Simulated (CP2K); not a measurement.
# AM1 run of GeNH3Cl (SMILES [NH2][GeH][Cl])

What is the vertical doublet–quartet gap of GeNH3Cl at AM1? 

The calculation is run with CP2K 2026.2.

8 further runs of the same task are left out: 3 that didn't finish, 5 set aside as unsound or not needed. Runs told in other sessions of the task aren't counted.

## Step 1: The system as given

GeNH3Cl has 6 atoms, charge 0, and is taken as a doublet. SMILES: `[NH2][GeH][Cl]`. The coordinates come from a PBE0-D4/def2-TZVP relaxation. This is one conformer, not always the lowest.

Bond lengths: N1–Ge2 1.835 Å, Ge2–Cl3 2.170 Å, N1–H4 1.011 Å, N1–H5 1.011 Å, Ge2–H6 1.560 Å. Angles: N1–Ge2–Cl3 104.1°, N1–Ge2–H6 106.5°, Cl3–Ge2–H6 107.8°, Ge2–N1–H4 115.7°, Ge2–N1–H5 115.6°, H4–N1–H5 109.8°.

## Step 2: A single-point energy at AM1

molecule.pdb reads:

```
HETATM    1 N    MOL A   1      -0.446   0.318  -0.788  1.00  0.00           N
HETATM    2 Ge   MOL A   1       0.075  -0.151   0.908  1.00  0.00          GE
HETATM    3 Cl   MOL A   1       1.243  -1.957   0.623  1.00  0.00          CL
HETATM    4 H    MOL A   1      -0.984   1.171  -0.861  1.00  0.00           H
HETATM    5 H    MOL A   1      -0.889  -0.414  -1.327  1.00  0.00           H
HETATM    6 H    MOL A   1       1.043   0.969   1.399  1.00  0.00           H
END
```

qs.inp reads:

```
&force_eval
  method QS
  &dft
    charge 0
    multiplicity 2
    uks T
    # Quickstep
    &qs
      method AM1
      eps_default 1.0E-10
      &se
        &coulomb
          cutoff [angstrom] 50
          rc_range [angstrom] 0
        &end coulomb
        &exchange
          cutoff [angstrom] 50
          rc_range [angstrom] 0
        &end exchange
      &end se
    &end qs
    # cluster boundary conditions
    &poisson
      periodic NONE
      poisson_solver ANALYTIC
    &end poisson
    # SCF settings
    &scf
      scf_guess ATOMIC
      eps_scf 1.0E-06
      max_scf 100
      added_mos 4
      &diagonalization
        algorithm STANDARD
      &end diagonalization
      &mixing
        method DIRECT_P_MIXING
        alpha 0.4
      &end mixing
    &end scf
    # extra output
    &print
      &moments
        periodic F
        reference COM
        max_moment 1
      &end moments
      &mo ON
        energies T
        occupation_numbers T
        ndigits 6
        &each
          qs_scf 0
        &end each
        add_last NUMERIC
      &end mo
      &hirshfeld OFF
      &end hirshfeld
    &end print
  &end dft
  &subsys
    &cell
      abc [angstrom] 12.2 13.1 12.7
      periodic NONE
    &end cell
    &topology
      coord_file_name molecule.pdb
      coord_file_format PDB
      conn_file_format OFF
      &center_coordinates
      &end center_coordinates
    &end topology
  &end subsys
&end force_eval
&global
  project qs
  run_type ENERGY
  print_level MEDIUM
&end global
```

Launch:

```bash
$ OMP_NUM_THREADS=1 cp2k.psmp qs.inp > qs.out
```

The program printed:

```text
CP2K| version string:                                       CP2K version 2026.2
[...]
 GLOBAL| Method name                                                        CP2K
[...]
 GLOBAL| Run type                                                         ENERGY
[...]
                             - Atoms:                                          6
[...]
                             - Spherical basis functions:                     15
[...]
 Number of electrons:                                                         10
[...]
     1 P_Mix/Diag. 0.40E+00    0.0     0.37409470       -22.7153594941 -2.27E+01
[...]
    19 DIIS/Diag.  0.31E-06    0.0     0.00000061       -25.9234119014 -9.84E-12
  *** SCF run converged in    19 steps ***
  Core-core repulsion energy [eV]:                            755.57561271996235
  Core Hamiltonian energy [eV]:                             -1153.87019802759255
  Two-electron integral energy [eV]:                         -614.23465362533057
  Electronic energy [eV]:                                   -1460.98752484025795
  Total energy [eV]:                                         -705.41191212029548
  Atomic reference energy [eV]:                               704.32036083525782
  Heat of formation [kcal/mol]:                               -25.17177261393524
[...]
 SE_DIPOLE| Moment [Debye]          2.72369519      -1.98989535      -0.61984568
 SE_DIPOLE| Derivative [a.u.]       0.00000000       0.00000000       0.00000000
 ENERGY| Total FORCE_EVAL ( QS ) energy [hartree]            -25.923411901388246
[...]
```

It took 0.22 s on 1 thread of Arm Neoverse V2, shared host.

## Step 3: The quartet

molecule.pdb is that of step 2.

gas.inp reads:

```
&FORCE_EVAL
  METHOD Quickstep
  &DFT
    MULTIPLICITY 4
    UNRESTRICTED_KOHN_SHAM T
    &QS
      METHOD AM1
      EPS_DEFAULT 1.0E-10
      &SE
        &COULOMB
          CUTOFF [angstrom] 50
          RC_RANGE [angstrom] 0
        &END COULOMB
        &EXCHANGE
          CUTOFF [angstrom] 50
          RC_RANGE [angstrom] 0
        &END EXCHANGE
      &END SE
    &END QS
    # isolated system
    &POISSON
      PERIODIC NONE
      POISSON_SOLVER ANALYTIC
    &END POISSON
    # self-consistent field
    &SCF
      SCF_GUESS ATOMIC
      EPS_SCF 1.0E-06
      MAX_SCF 40
      &OT
        MINIMIZER CG
        PRECONDITIONER FULL_SINGLE_INVERSE
      &END OT
      &OUTER_SCF
        EPS_SCF 1.0E-06
        MAX_SCF 10
      &END OUTER_SCF
    &END SCF
    # extra output
    &PRINT
      &MOMENTS
        PERIODIC F
        REFERENCE COM
        MAX_MOMENT 1
      &END MOMENTS
      &MO_CUBES
        NLUMO 3
        NHOMO -1
        WRITE_CUBE F
      &END MO_CUBES
      &HIRSHFELD OFF
      &END HIRSHFELD
    &END PRINT
  &END DFT
  &SUBSYS
    # vacuum box
    &CELL
      ABC 12.2 13.1 12.7
      PERIODIC NONE
    &END CELL
    &TOPOLOGY
      COORD_FILE_NAME molecule.pdb
      COORD_FILE_FORMAT PDB
      CONN_FILE_FORMAT OFF
      &CENTER_COORDINATES
      &END CENTER_COORDINATES
    &END TOPOLOGY
  &END SUBSYS
&END FORCE_EVAL
&GLOBAL
  PROJECT_NAME gas
  RUN_TYPE ENERGY
  PRINT_LEVEL MEDIUM
&END GLOBAL
```

Launch:

```bash
$ OMP_NUM_THREADS=1 cp2k.psmp -i gas.inp -o gas.out
```

The program printed:

```text
CP2K| version string:                                       CP2K version 2026.2
[...]
 GLOBAL| Method name                                                        CP2K
[...]
 GLOBAL| Run type                                                         ENERGY
[...]
                             - Atoms:                                          6
[...]
                             - Spherical basis functions:                     15
[...]
 Number of electrons:                                                         11
[...]
     1 OT CG       0.80E-01    0.0     0.19679979       -23.6890133477 -2.37E+01
[...]
    39 OT CG       0.69E+00    0.0     0.00000090       -25.8000691126 -1.70E-10
  *** SCF run converged in    39 steps ***
  Core-core repulsion energy [eV]:                            755.57561271996235
  Core Hamiltonian energy [eV]:                             -1121.50779452237907
  Two-electron integral energy [eV]:                         -672.24680469482678
  Electronic energy [eV]:                                   -1457.63119686979235
  Total energy [eV]:                                         -702.05558414983000
  Atomic reference energy [eV]:                               704.32036083525782
  Heat of formation [kcal/mol]:                                52.22699522081362
[...]
 SE_DIPOLE| Moment [Debye]          0.28036884       1.32118607       0.12829385
 SE_DIPOLE| Derivative [a.u.]       0.00000000       0.00000000       0.00000000
 *** WARNING in qs_scf_post_se.F:140 :: Printing of MO cube files not ***
 *** implemented for Semi-Empirical method.                           ***
 ENERGY| Total FORCE_EVAL ( QS ) energy [hartree]            -25.800069112643719
[...]
```

Run time: 1.3 s. Hardware: 1 thread of Arm Neoverse V2, shared host.

## Step 4: Outcome

Level: AM1.

| quantity | value |
| --- | --- |
| doublet: total energy | -25.92341 Eh |
| doublet: dipole moment | 3.43 D |
| doublet: HOMO energy (highest over α and β) | -9.12 eV |
| doublet: LUMO energy (lowest over α and β) | -1.66 eV |
| doublet: heat of formation | -25.2 kcal/mol |
| quartet: total energy | -25.80007 Eh |
| quartet: dipole moment | 1.36 D |
| quartet: heat of formation | 52.2 kcal/mol |
| vertical energy of the quartet above the doublet | 3.356 eV |

What this shows: At this shape the quartet lies 3.36 eV (324 kJ/mol) above the doublet.
